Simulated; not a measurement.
**CH5BClN: molecular dynamics**

Aim: follow the molecule's vibrations and see whether its bonds hold. The start is relaxed first. Runs: 100 steps of 0.5 fs under a Nosé-Hoover thermostat at 100 K; 100 steps of 0.5 fs under a Nosé-Hoover thermostat at 300 K; 100 steps of 0.25 fs under a Nosé-Hoover thermostat, set from 3000 K to 6000 K by a schedule. SMILES of the start: CB(N)Cl.

Program: an electronic-structure code. Level of theory: RKS PBE0/def2-SVP. These are calculated values, not measurements.

## (1) The structure to begin with

Bond lengths: B1–Cl2 1.860 Å, B1–N3 1.550 Å, N3–H4 1.060 Å, N3–H5 1.060 Å, B1–C6 1.600 Å, C6–H7 1.110 Å, C6–H8 1.110 Å, C6–H9 1.110 Å. Angles: Cl2–B1–N3 120.0°, Cl2–B1–C6 120.0°, N3–B1–C6 120.0°, B1–N3–H4 120.0°, B1–N3–H5 120.0°, H4–N3–H5 120.0°, B1–C6–H7 109.5°, B1–C6–H8 109.5°, B1–C6–H9 109.5°, H7–C6–H8 109.4°, H7–C6–H9 109.4°, H8–C6–H9 109.4°.

As a file:

```xyz
9

B     0.0000    0.0000    0.0000
Cl    0.0000    0.0000    1.8600
N     1.3423    0.0000   -0.7750
H     1.8089   -0.9179   -1.0268
H     1.7937    0.9179   -1.0532
C    -1.3856    0.0000   -0.8000
H    -1.9458   -0.9305   -0.5708
H    -1.9898    0.8797   -0.4946
H    -1.1839    0.0508   -1.8903
```

## (2) Preparing the start

Input file input.yaml:

```yaml
crystal:
  periodic: [false, false, false]
  atoms:
    - { symbol: B, position_ang: [0.0, 0.0, 0.0] }
    - { symbol: Cl, position_ang: [0.0, 0.0, 1.86] }
    - { symbol: "N", position_ang: [1.3423, 0.0, -0.775] }
    - { symbol: H, position_ang: [1.8089, -0.9179, -1.0268] }
    - { symbol: H, position_ang: [1.7937, 0.9179, -1.0532] }
    - { symbol: C, position_ang: [-1.3856, 0.0, -0.8] }
    - { symbol: H, position_ang: [-1.9458, -0.9305, -0.5708] }
    - { symbol: H, position_ang: [-1.9898, 0.8797, -0.4946] }
    - { symbol: H, position_ang: [-1.1839, 0.0508, -1.8903] }
basis:
  gaussian: { orbitals: def2-SVP }
hamiltonian:
  xc: pbe0
relax:
  f_tol: 0.02
  max_steps: 40
output:
  orbitals: {}
```

Command:

```sh
$ dft run input.yaml --threads 2 --pin off --max-ram 3072MiB --backend cpu --events-out ev --progress --plain --runs-dir out
```

Log (excerpt; [...] marks lines left out):

```text
Warning: RAYON_NUM_THREADS=2 ignored (pool sized by the plan → 2); use --threads N
[...]
Functional definition: PBE0
[...]
936 factors; integrals over basis functions are off by at most 3.7e-4 eV
[...]
mean field -15794.40743079 eV, -580.4337672477 hartree, gradient 6.8e-5 eV, S^2 0.000000; 0 other end points of the search recorded, 0 dependent functions left out
[...]
reference -15794.40745513 eV, -580.4337681420 hartree; 20, 20 occupied and 65, 65 virtual orbitals, 936 factors
relax step   1: F+E_penalty+E_count = -15794.40743079 eV  Δ(F+E_penalty+E_count) = +0.000e0 eV  max|allowed force component| = 1.973e0 eV/Å  Δτ_max = 0.0000 Å  (26 SCF iters, accepted)
[...]
Atom 1 at     0.046384    -0.514340     1.667016 Å, force    -0.000498    -0.000247     0.002307 eV/Å
Atom 2 at     1.274204    -0.002227    -0.708291 Å, force     0.001231    -0.000926     0.002578 eV/Å
Atom 3 at     2.151604    -0.137558    -0.223304 Å, force    -0.000403     0.000013    -0.001049 eV/Å
Atom 4 at     1.365460     0.222078    -1.689983 Å, force    -0.000625    -0.000967    -0.001612 eV/Å
Atom 5 at    -1.337340     0.097453    -0.806537 Å, force     0.003552     0.008791    -0.000444 eV/Å
Atom 6 at    -1.970878    -0.797300    -0.696527 Å, force     0.001715    -0.003689    -0.001076 eV/Å
Atom 7 at    -1.892434     0.924816    -0.334977 Å, force    -0.001763    -0.001339    -0.000060 eV/Å
Atom 8 at    -1.234483     0.319629    -1.879672 Å, force    -0.002127    -0.001146     0.001321 eV/Å
Dipole moment:     0.265086     0.103807    -0.474884 e Å
```

It took 15 s on 2 threads of Intel Xeon 6975P-C (Granite Rapids), shared host; peak memory 0.17 GiB.

Step by step:

```
step  energy from step 1 (eV)  largest force component (eV/Å)
   1                   0.0000                          1.9729
   2                  -0.4089                          1.3630
   3                  -0.5983                          1.4071
   4                  -0.7948                          1.1323
   5                  -0.9596                          2.4223
   6                  -1.1941                          1.9801
   7                  -1.3832                          1.2307
   8                  -1.5367                          0.6959
   9                  -1.6120                          0.8657
  10                  -1.6199                          0.1212
  11                  -1.6203                          0.0538
  12                  -1.6211                          0.0088
```

Step 1 is the start.

After: Bond lengths: B1–Cl2 1.791 Å, B1–N3 1.392 Å, N3–H4 1.012 Å, N3–H5 1.011 Å, B1–C6 1.570 Å, C6–H7 1.102 Å, C6–H8 1.102 Å, C6–H9 1.101 Å. Angles: Cl2–B1–N3 117.0°, Cl2–B1–C6 119.1°, N3–B1–C6 123.9°, B1–N3–H4 122.9°, B1–N3–H5 122.5°, H4–N3–H5 114.6°, B1–C6–H7 110.4°, B1–C6–H8 110.1°, B1–C6–H9 113.4°, H7–C6–H8 106.1°, H7–C6–H9 108.4°, H8–C6–H9 108.2°.

## (3) Run 1

100 steps of 0.5 fs under a Nosé-Hoover thermostat at 100 K, from the relaxed start.

Input file input.yaml:

```yaml
crystal:
  periodic: [false, false, false]
  atoms:
    - { symbol: B, position_ang: [0.037282, -0.112551, -0.078425] }
    - { symbol: Cl, position_ang: [0.046384, -0.51434, 1.667016] }
    - { symbol: "N", position_ang: [1.274204, -0.002227, -0.708291] }
    - { symbol: H, position_ang: [2.151604, -0.137558, -0.223304] }
    - { symbol: H, position_ang: [1.36546, 0.222078, -1.689983] }
    - { symbol: C, position_ang: [-1.33734, 0.097453, -0.806537] }
    - { symbol: H, position_ang: [-1.970878, -0.7973, -0.696527] }
    - { symbol: H, position_ang: [-1.892434, 0.924816, -0.334977] }
    - { symbol: H, position_ang: [-1.234483, 0.319629, -1.879672] }
basis:
  gaussian: { orbitals: def2-SVP }
hamiltonian:
  xc: pbe0
md:
  timestep: 0.5
  n_steps: 100
  ensemble: nvt_nose_hoover
  temperature: 100.0
  initial_velocities: maxwell_boltzmann
  seed: 637034
  nose_hoover: { tau: 1.0, chain_length: 1 }
```

Command:

```sh
$ dft run input.yaml --threads 2 --pin off --max-ram 3072MiB --backend cpu --events-out ev --progress --plain --runs-dir out
```

Log (excerpt; [...] marks lines left out):

```text
Warning: RAYON_NUM_THREADS=2 ignored (pool sized by the plan → 2); use --threads N
[...]
[... 1 set-up line as earlier in the session ...]
[...]
935 factors; integrals over basis functions are off by at most 4.3e-4 eV
[...]
mean field -15796.02850676 eV, -580.4933406907 hartree, gradient 3.0e-5 eV, S^2 0.000000; 0 other end points of the search recorded, 0 dependent functions left out
[...]
reference -15796.02852939 eV, -580.4933415222 hartree; 20, 20 occupied and 65, 65 virtual orbitals, 935 factors
[...]
md step    36: t =    18.00 fs  T =    78.2 K  F+E_penalty+E_count = -15795.90878750 eV  E_kin = 0.070731 eV  conserved = -15795.93753197 eV  (23 SCF iters)
[...]
md step    48: t =    24.00 fs  T =   104.7 K  F+E_penalty+E_count = -15795.93053154 eV  E_kin = 0.094702 eV  conserved = -15795.93772291 eV  (23 SCF iters)
md step    49: t =    24.50 fs  T =   142.9 K  F+E_penalty+E_count = -15795.92633674 eV  E_kin = 0.129289 eV  conserved = -15795.93770573 eV  (23 SCF iters)
```

## (4) The output, continued: dynamics from the start

The log, continued (excerpt; [...] marks lines left out):

```text
md step    50: t =    25.00 fs  T =   159.5 K  F+E_penalty+E_count = -15795.92164640 eV  E_kin = 0.144279 eV  conserved = -15795.93773180 eV  (23 SCF iters)
[...]
md step    62: t =    31.00 fs  T =    70.6 K  F+E_penalty+E_count = -15795.80001972 eV  E_kin = 0.063916 eV  conserved = -15795.93707049 eV  (23 SCF iters)
[...]
Atom 5 at    -1.333085     0.100447    -0.850209 Å, force    -0.215420     0.437441     0.453861 eV/Å
Atom 6 at    -1.945434    -0.811753    -0.853153 Å, force     0.054659    -0.203945     0.221352 eV/Å
Atom 7 at    -1.970078     0.876383    -0.370119 Å, force     0.198580    -0.216709    -0.112654 eV/Å
Atom 8 at    -1.227922     0.378383    -1.907356 Å, force     0.251980     0.121319    -0.064933 eV/Å
Dipole moment:     0.255511     0.106806    -0.487323 e Å
```

Run time: 96 s. Hardware: 2 threads of Intel Xeon 6975P-C (Granite Rapids), shared host; peak memory 0.18 GiB.

## (5) The trajectory

One step in 4; energies are changes from step 0:

```
time (fs)  T (K)  potential energy change (meV/atom)  conserved energy change (meV/atom)
      0.0    100                                 0.0                                0.00
      2.0     91                                 2.3                                0.04
      4.0    114                                 4.4                                0.02
      6.0     77                                 8.4                                0.05
      8.0    143                                11.2                                0.05
     10.0     68                                12.2                                0.04
     12.0    132                                12.5                                0.03
     14.0     77                                14.3                                0.06
     16.0    122                                12.6                                0.03
     18.0     78                                13.3                                0.05
     20.0    131                                11.5                                0.04
     22.0     71                                 9.4                                0.01
     24.0    105                                10.9                                0.03
     26.0     94                                13.1                                0.02
     28.0     63                                16.0                                0.03
     30.0    156                                23.1                                0.10
     32.0     67                                24.7                                0.08
     34.0    133                                21.8                                0.06
     36.0     86                                18.9                                0.09
     38.0    107                                11.0                                0.01
     40.0     78                                 8.6                                0.03
     42.0    126                                 5.6                                0.02
     44.0     69                                 4.5                                0.01
     46.0    135                                 4.9                                0.02
     48.0     75                                 5.8                                0.02
     50.0    116                                 6.5                                0.01
```

time (fs), T (K) and a bar:
```
      0.0        100 ##############
      2.0         91 #########
      4.5        103 ###############
      6.5         85 #######
      8.5        130 ###########################
     11.0         82 #####
     13.0        120 #######################
     15.0         83 ######
     17.5         93 ##########
     19.5        106 ################
     21.5         92 ##########
     24.0        105 ################
     26.0         94 ###########
     28.5         93 ##########
     30.5        105 ################
     32.5         90 #########
     35.0         81 #####
     37.0        124 #########################
     39.0         73 #
     41.5        136 ##############################
     43.5         70 
     45.5        122 #######################
     48.0         75 ##
     50.0        116 #####################
```

## (6) Snapshots as a file

Extended XYZ, with forces in eV/Å:

```xyz
9
time_fs=6.0 T=77 dE=0.0754
B     0.036   -0.125   -0.061    0.091   -0.137   -0.716
Cl    0.048   -0.514    1.675   -0.077   -0.035    0.117
N     1.272    0.001   -0.709    0.618   -0.023    0.100
H     2.219   -0.116   -0.326   -0.885    0.043    0.094
H     1.308    0.238   -1.689   -0.104    0.010   -0.179
C    -1.343    0.095   -0.834    0.510    0.264    0.824
H    -2.011   -0.775   -0.762   -0.036    0.014    0.182
H    -1.805    0.942   -0.276   -0.207   -0.281   -0.433
H    -1.242    0.348   -1.898    0.091    0.144    0.009
9
time_fs=12.5 T=139 dE=0.1165
B     0.039   -0.152   -0.060   -0.003   -0.001   -0.568
Cl    0.050   -0.514    1.689   -0.097   -0.057   -0.109
N     1.266    0.009   -0.717   -0.846    0.022   -0.252
H     2.204   -0.089   -0.366    0.091   -0.011    0.244
H     1.187    0.253   -1.696    0.378   -0.037   -0.077
C    -1.332    0.096   -0.856    0.568   -0.277    0.295
H    -2.075   -0.724   -0.807    0.319    0.046   -0.005
H    -1.781    0.921   -0.313   -0.510    0.568    0.256
H    -1.217    0.436   -1.904    0.099   -0.255    0.216
9
time_fs=19.0 T=84 dE=0.1184
B     0.040   -0.179   -0.077   -0.480    0.406    0.392
Cl    0.051   -0.514    1.703   -0.013   -0.060   -0.584
N     1.244    0.017   -0.733   -0.432   -0.051   -0.540
H     2.159   -0.060   -0.335    0.449   -0.040    0.177
H     1.190    0.253   -1.721    0.361   -0.065    0.225
C    -1.308    0.101   -0.857   -0.643    1.085    0.946
H    -2.060   -0.693   -0.848    0.051   -0.400   -0.077
H    -1.861    0.959   -0.354    0.622   -0.682   -0.250
H    -1.149    0.456   -1.881    0.086   -0.194   -0.290
9
time_fs=25.0 T=159 dE=0.1069
B     0.027   -0.189   -0.082   -0.058    0.688    0.413
Cl    0.052   -0.515    1.709    0.043   -0.043   -0.766
N     1.225    0.021   -0.750    1.032   -0.279    0.372
H     2.135   -0.042   -0.294   -0.287   -0.069   -0.085
H     1.301    0.246   -1.735   -0.216   -0.008    0.093
C    -1.299    0.119   -0.845   -0.097   -1.028   -0.710
H    -1.987   -0.746   -0.900    0.061    0.118    0.164
H    -1.842    0.930   -0.383   -0.375    0.557    0.361
H    -1.072    0.394   -1.892   -0.103    0.064    0.157
9
time_fs=31.0 T=71 dE=0.2285
B     0.007   -0.171   -0.070    1.069    0.811   -0.271
Cl    0.054   -0.517    1.706    0.048   -0.005   -0.652
N     1.223    0.017   -0.765   -0.067   -0.566    1.784
H     2.075   -0.053   -0.228    0.334   -0.091   -0.074
H     1.378    0.235   -1.728   -0.285    0.140   -0.496
C    -1.298    0.122   -0.842   -0.599    0.169    0.276
H    -1.877   -0.808   -0.905   -0.559    0.103    0.226
H    -1.871    0.973   -0.353    0.353   -0.992   -0.679
H    -1.000    0.338   -1.876   -0.293    0.431   -0.115
9
time_fs=37.5 T=124 dE=0.1111
B     0.010   -0.127   -0.062    0.630    0.321   -0.218
Cl    0.057   -0.519    1.698    0.017    0.069   -0.443
N     1.226    0.001   -0.751    0.013   -0.220    1.036
H     2.069   -0.091   -0.202    0.370   -0.043   -0.223
H     1.359    0.233   -1.726   -0.161    0.000    0.097
C    -1.304    0.114   -0.842    0.006   -0.505   -0.205
H    -1.886   -0.822   -0.849   -0.199    0.101   -0.112
H    -1.916    0.903   -0.414   -0.316    0.280    0.194
H    -1.016    0.383   -1.868   -0.361   -0.001   -0.127
9
time_fs=44.0 T=69 dE=0.0405
B     0.026   -0.097   -0.062   -0.448   -0.225    0.333
Cl    0.058   -0.520    1.690   -0.060    0.118   -0.296
N     1.232   -0.011   -0.723    1.045    0.175   -0.321
H     2.133   -0.121   -0.261   -0.232   -0.008   -0.106
H     1.302    0.233   -1.709   -0.063   -0.099    0.339
C    -1.313    0.103   -0.845   -0.506    0.148   -0.219
H    -1.943   -0.805   -0.845    0.213    0.006   -0.049
H    -1.968    0.881   -0.423    0.118    0.077    0.202
H    -1.121    0.406   -1.892   -0.068   -0.192    0.117
9
time_fs=50.0 T=116 dE=0.0588
B     0.029   -0.079   -0.054   -0.217   -0.491   -0.098
Cl    0.059   -0.519    1.680   -0.180    0.109   -0.004
N     1.255   -0.018   -0.700    0.062    0.265   -0.482
H     2.181   -0.158   -0.316   -0.178    0.002    0.174
H     1.244    0.225   -1.682    0.223   -0.023   -0.087
C    -1.333    0.100   -0.850   -0.215    0.437    0.454
H    -1.945   -0.812   -0.853    0.055   -0.204    0.221
H    -1.970    0.876   -0.370    0.199   -0.217   -0.113
H    -1.228    0.378   -1.907    0.252    0.121   -0.065
```

On run 1: Against a set 100 K the second half averages 100 K with a spread of 30 K. A thermostat time of 1 fs is as short as the fastest vibrations or shorter, so the thermostat can drive swings of its own. The conserved energy strays from its start by at most 0.11 meV/atom, 1.1 % of the mean kinetic energy, which is good for a step of 0.5 fs. No bond forms or breaks.

## (7) Run 2

100 steps of 0.5 fs under a Nosé-Hoover thermostat at 300 K, from the relaxed start.

input.yaml: that of step 3 with these lines changed.

```diff
@@ -20,5 +20,5 @@
   ensemble: nvt_nose_hoover
-  temperature: 100.0
+  temperature: 300.0
   initial_velocities: maxwell_boltzmann
-  seed: 637034
+  seed: 567667
   nose_hoover: { tau: 1.0, chain_length: 1 }
```

Command:

```sh
$ dft run input.yaml --threads 2 --pin off --max-ram 3072MiB --backend cpu --events-out ev --progress --plain --runs-dir out
```

Log (excerpt; [...] marks lines left out):

```text
Warning: RAYON_NUM_THREADS=2 ignored (pool sized by the plan → 2); use --threads N
[...]
[... 1 set-up line as earlier in the session ...]
[...]
935 factors; integrals over basis functions are off by at most 4.3e-4 eV
[...]
mean field -15796.02850676 eV, -580.4933406907 hartree, gradient 3.0e-5 eV, S^2 0.000000; 0 other end points of the search recorded, 0 dependent functions left out
[...]
reference -15796.02852939 eV, -580.4933415222 hartree; 20, 20 occupied and 65, 65 virtual orbitals, 935 factors
[...]
md step    36: t =    18.00 fs  T =   254.8 K  F+E_penalty+E_count = -15795.67282870 eV  E_kin = 0.230507 eV  conserved = -15795.75492302 eV  (30 SCF iters)
[...]
md step    48: t =    24.00 fs  T =   295.0 K  F+E_penalty+E_count = -15795.79608569 eV  E_kin = 0.266940 eV  conserved = -15795.75589372 eV  (30 SCF iters)
md step    49: t =    24.50 fs  T =   365.2 K  F+E_penalty+E_count = -15795.78674917 eV  E_kin = 0.330415 eV  conserved = -15795.75545483 eV  (30 SCF iters)
```

## (8) The output, continued: dynamics from the start

The log, continued (excerpt; [...] marks lines left out):

```text
md step    50: t =    25.00 fs  T =   410.0 K  F+E_penalty+E_count = -15795.77853491 eV  E_kin = 0.370939 eV  conserved = -15795.75511037 eV  (30 SCF iters)
[...]
md step    62: t =    31.00 fs  T =   325.9 K  F+E_penalty+E_count = -15795.69883411 eV  E_kin = 0.294854 eV  conserved = -15795.75424861 eV  (30 SCF iters)
[...]
Atom 5 at    -1.334621     0.134022    -0.823497 Å, force     0.534120    -1.882874     1.143738 eV/Å
Atom 6 at    -1.594874    -0.730394    -1.445930 Å, force     0.001661    -0.074973    -0.491943 eV/Å
Atom 7 at    -2.100140     0.099420    -0.052922 Å, force    -0.564779     0.557515     0.141305 eV/Å
Atom 8 at    -1.335768     1.031738    -1.414761 Å, force     0.004428     0.693456    -0.342097 eV/Å
Dipole moment:     0.246581    -0.082539    -0.437107 e Å
```

It took 97 s on 2 threads of Intel Xeon 6975P-C (Granite Rapids), shared host; peak memory 0.18 GiB.

## (9) What the atoms did

One step in 6; energies are changes from step 0:

```
time (fs)  T (K)  potential energy change (meV/atom)  conserved energy change (meV/atom)
      0.0    300                                 0.0                                0.00
      3.0    319                                14.5                                0.16
      6.0    220                                31.3                                0.19
      9.0    321                                28.2                                0.16
     12.0    328                                19.7                                0.04
     15.0    272                                30.8                                0.17
     18.0    255                                39.5                                0.24
     21.0    342                                33.5                                0.19
     24.0    295                                25.8                                0.13
     27.0    230                                25.6                                0.11
     30.0    378                                34.1                                0.26
     33.0    299                                25.1                                0.16
     36.0    269                                18.0                                0.16
     39.0    262                                15.6                                0.07
     42.0    405                                31.3                                0.22
     45.0    255                                34.0                                0.15
     48.0    277                                37.4                                0.28
     50.0    345                                29.8                                0.11
```

time (fs), T (K) and a bar:
```
      0.0        300 ############
      2.0        260 ######
      4.5        333 #################
      6.5        241 ###
      8.5        418 ##############################
     11.0        220 
     13.0        365 ######################
     15.0        272 ########
     17.5        272 ########
     19.5        362 #####################
     21.5        271 ########
     24.0        295 ###########
     26.0        331 #################
     28.5        260 ######
     30.5        362 #####################
     32.5        288 ##########
     35.0        269 #######
     37.0        333 #################
     39.0        262 ######
     41.5        341 ##################
     43.5        292 ###########
     45.5        290 ###########
     48.0        277 #########
     50.0        345 ###################
```

(Continued in part 2 of 2.)
